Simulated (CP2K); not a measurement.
**PM3 run of SiH2SCl2 (SMILES S[SiH](Cl)Cl)**

Aim: the vertical ionisation energy of SiH2SCl2 at PM3, from 2 runs. 

The calculation is run with CP2K 2026.2.

## Step 1: The structure to begin with

SiH2SCl2 has 6 atoms, charge 0, and is taken as a singlet. SMILES: `S[SiH](Cl)Cl`. The coordinates come from a PBE0-D4/def2-TZVP relaxation. This is one conformer, not always the lowest.

Bond lengths: S1–Si2 2.113 Å, Si2–Cl3 2.036 Å, Si2–Cl4 2.042 Å, S1–H5 1.346 Å, Si2–H6 1.474 Å. Angles: S1–Si2–Cl3 105.8°, S1–Si2–Cl4 111.9°, Cl3–Si2–Cl4 110.0°, S1–Si2–H6 113.3°, Cl3–Si2–H6 109.1°, Cl4–Si2–H6 106.7°, Si2–S1–H5 92.9°.

## Step 2: A single-point energy at PM3

File gas.inp:

```
&GLOBAL
  PROJECT gas
  RUN_TYPE ENERGY
  PRINT_LEVEL MEDIUM
&END GLOBAL
&FORCE_EVAL
  METHOD QUICKSTEP
  &DFT
    CHARGE 0
    MULTIPLICITY 1
    &QS
      METHOD PM3
      EPS_DEFAULT 1.0E-10
      &SE
        &COULOMB
          CUTOFF [angstrom] 50
          RC_RANGE [angstrom] 0
        &END COULOMB
        &EXCHANGE
          CUTOFF [angstrom] 50
          RC_RANGE [angstrom] 0
        &END EXCHANGE
      &END SE
    &END QS
    &POISSON
      PERIODIC NONE
      POISSON_SOLVER ANALYTIC
    &END POISSON
    # self-consistent field
    &SCF
      SCF_GUESS ATOMIC
      EPS_SCF 1.0E-06
      MAX_SCF 100
      ADDED_MOS 8
      &DIAGONALIZATION
        ALGORITHM STANDARD
      &END DIAGONALIZATION
      &MIXING
        METHOD DIRECT_P_MIXING
        ALPHA 0.4
      &END MIXING
    &END SCF
    &PRINT
      &MOMENTS
        PERIODIC F
        REFERENCE COM
        MAX_MOMENT 1
      &END MOMENTS
      &MO ON
        ENERGIES T
        OCCUPATION_NUMBERS T
        NDIGITS 6
        &EACH
          QS_SCF 0
        &END EACH
        ADD_LAST NUMERIC
      &END MO
      &HIRSHFELD OFF
      &END HIRSHFELD
    &END PRINT
  &END DFT
  &SUBSYS
    # vacuum box
    &CELL
      ABC [angstrom] 10.9 10.7 11.9
      PERIODIC NONE
    &END CELL
    &COORD
      UNIT bohr
      S     -2.7952829     1.4057673    -0.8454635
      Si     0.5648391    -0.2182634     0.5757996
      Cl    -0.1490994    -1.0399163     4.2654898
      Cl     1.5308671    -3.4315537    -1.3296113
      H     -1.8309556     1.6722186    -3.1838106
      H      2.7590001     1.4908049     0.4304796
    &END COORD
    &TOPOLOGY
      &CENTER_COORDINATES
      &END CENTER_COORDINATES
    &END TOPOLOGY
  &END SUBSYS
&END FORCE_EVAL
```

Launch:

```sh
OMP_NUM_THREADS=1 cp2k.psmp -i gas.inp > gas.out 2>&1
```

The program printed:

```text
CP2K| version string:                                       CP2K version 2026.2
[...]
 GLOBAL| Method name                                                        CP2K
[...]
 GLOBAL| Run type                                                         ENERGY
[...]
 *** WARNING in qs_environment.F:2210 :: More added MOs requested than     ***
 *** available. The full set of unoccupied MOs will be used. Use           ***
 *** 'ADDED_MOS -1' to always use all available MOs and to get rid of this ***
[...]
                             - Atoms:                                          6
[...]
                             - Spherical basis functions:                     18
[...]
 Number of electrons:                                                         26
[...]
     1 P_Mix/Diag. 0.40E+00    0.0     0.84774684       -30.8019167822 -3.08E+01
[...]
    17 DIIS/Diag.  0.15E-06    0.0     0.00000046       -34.0193407254 -8.49E-12
  *** SCF run converged in    17 steps ***
  Core-core repulsion energy [eV]:                           1194.84241956597975
  Core Hamiltonian energy [eV]:                             -1394.74994112525883
  Two-electron integral energy [eV]:                        -1451.61163493158392
  Electronic energy [eV]:                                   -2120.55575859105056
  Total energy [eV]:                                         -925.71333902507104
  Atomic reference energy [eV]:                               922.39106600421394
  Heat of formation [kcal/mol]:                               -76.61344197817240
[...]
 SE_DIPOLE| Moment [Debye]         -1.41211881      -1.71167924       1.45161554
 SE_DIPOLE| Derivative [a.u.]       0.00000000       0.00000000       0.00000000
 ENERGY| Total FORCE_EVAL ( QS ) energy [hartree]            -34.019340725371826
[...]
```

It took 0.4 s on 1 thread of Arm Neoverse N1, shared host; peak memory 0.14 GiB.

## Step 3: The doublet cation, same level

File gas.inp:

```
&GLOBAL
 PROJECT_NAME gas
 RUN_TYPE ENERGY
 PRINT_LEVEL MEDIUM
&END GLOBAL

&FORCE_EVAL
 METHOD QUICKSTEP
 &DFT
  CHARGE 1
  MULTIPLICITY 2
  UKS T
  &QS
   METHOD PM3
   EPS_DEFAULT 1.0E-10
   &SE
    &COULOMB
     CUTOFF [angstrom] 50
     RC_RANGE [angstrom] 0
    &END COULOMB
    &EXCHANGE
     CUTOFF [angstrom] 50
     RC_RANGE [angstrom] 0
    &END EXCHANGE
   &END SE
  &END QS
  ! cluster boundary conditions
  &POISSON
   PERIODIC NONE
   POISSON_SOLVER ANALYTIC
  &END POISSON
  ! SCF settings
  &SCF
   SCF_GUESS ATOMIC
   EPS_SCF 1.0E-06
   MAX_SCF 80
   ADDED_MOS 4
   &DIAGONALIZATION
    ALGORITHM STANDARD
   &END DIAGONALIZATION
   &MIXING
    METHOD DIRECT_P_MIXING
    ALPHA 0.4
   &END MIXING
  &END SCF
  ! extra output
  &PRINT
   &MOMENTS
    PERIODIC F
    REFERENCE COM
    MAX_MOMENT 1
   &END MOMENTS
   &MO ON
    ENERGIES T
    OCCUPATION_NUMBERS T
    NDIGITS 6
    &EACH
     QS_SCF 0
    &END EACH
    ADD_LAST NUMERIC
   &END MO
   &HIRSHFELD OFF
   &END HIRSHFELD
  &END PRINT
 &END DFT
 ! atoms, cell and kinds
 &SUBSYS
  &CELL
   ABC [angstrom] 10.9 10.7 11.9
   PERIODIC NONE
  &END CELL
  &COORD
   UNIT bohr
   S     -2.7952829     1.4057673    -0.8454635
   Si     0.5648391    -0.2182634     0.5757996
   Cl    -0.1490994    -1.0399163     4.2654898
   Cl     1.5308671    -3.4315537    -1.3296113
   H     -1.8309556     1.6722186    -3.1838106
   H      2.7590001     1.4908049     0.4304796
  &END COORD
  &TOPOLOGY
   &CENTER_COORDINATES
   &END CENTER_COORDINATES
  &END TOPOLOGY
 &END SUBSYS
&END FORCE_EVAL
```

Launch:

```sh
OMP_NUM_THREADS=1 cp2k.psmp -i gas.inp > gas.out 2>&1
```

The program printed:

```text
CP2K| version string:                                       CP2K version 2026.2
[...]
 GLOBAL| Method name                                                        CP2K
[...]
 GLOBAL| Run type                                                         ENERGY
[...]
                             - Atoms:                                          6
[...]
                             - Spherical basis functions:                     18
[...]
 Number of electrons:                                                         13
[...]
     1 P_Mix/Diag. 0.40E+00    0.0     0.43481373       -30.1963170158 -3.02E+01
[...]
    23 DIIS/Diag.  0.34E-06    0.0     0.00000083       -33.6755587741 -1.72E-11
  *** SCF run converged in    23 steps ***
  Core-core repulsion energy [eV]:                           1194.84241956597975
  Core Hamiltonian energy [eV]:                             -1351.54980357678323
  Two-electron integral energy [eV]:                        -1519.30234475147495
  Electronic energy [eV]:                                   -2111.20097595252082
  Total energy [eV]:                                         -916.35855638654118
  Atomic reference energy [eV]:                               922.39106600421394
  Heat of formation [kcal/mol]:                               139.11298760662993
[...]
 SE_DIPOLE| Moment [Debye]          1.86652629      -4.95141768       4.14176604
 SE_DIPOLE| Derivative [a.u.]       0.00000000       0.00000000       0.00000000
 ENERGY| Total FORCE_EVAL ( QS ) energy [hartree]            -33.675558774117775
[...]
```

It took 0.44 s on 1 thread of Arm Neoverse N1, shared host; peak memory 0.14 GiB.

## Step 4: What came out

Level: PM3.

| quantity | value |
| --- | --- |
| singlet SiH2SCl2: total energy | -34.01934 Eh |
| singlet SiH2SCl2: dipole moment | 2.65 D |
| singlet SiH2SCl2: HOMO energy | -9.79 eV |
| singlet SiH2SCl2: LUMO energy | -2.14 eV |
| singlet SiH2SCl2: HOMO–LUMO gap | 7.65 eV |
| singlet SiH2SCl2: heat of formation | -76.6 kcal/mol |
| doublet cation: total energy | -33.67556 Eh |
| doublet cation: HOMO energy (highest over α and β) | -14.95 eV |
| doublet cation: LUMO energy (lowest over α and β) | -8.89 eV |
| doublet cation: heat of formation | 139.1 kcal/mol |
| vertical ionisation energy (to the doublet cation) | 9.355 eV |

**Reading.** The vertical ionisation energy comes to 9.35 eV (903 kJ/mol).
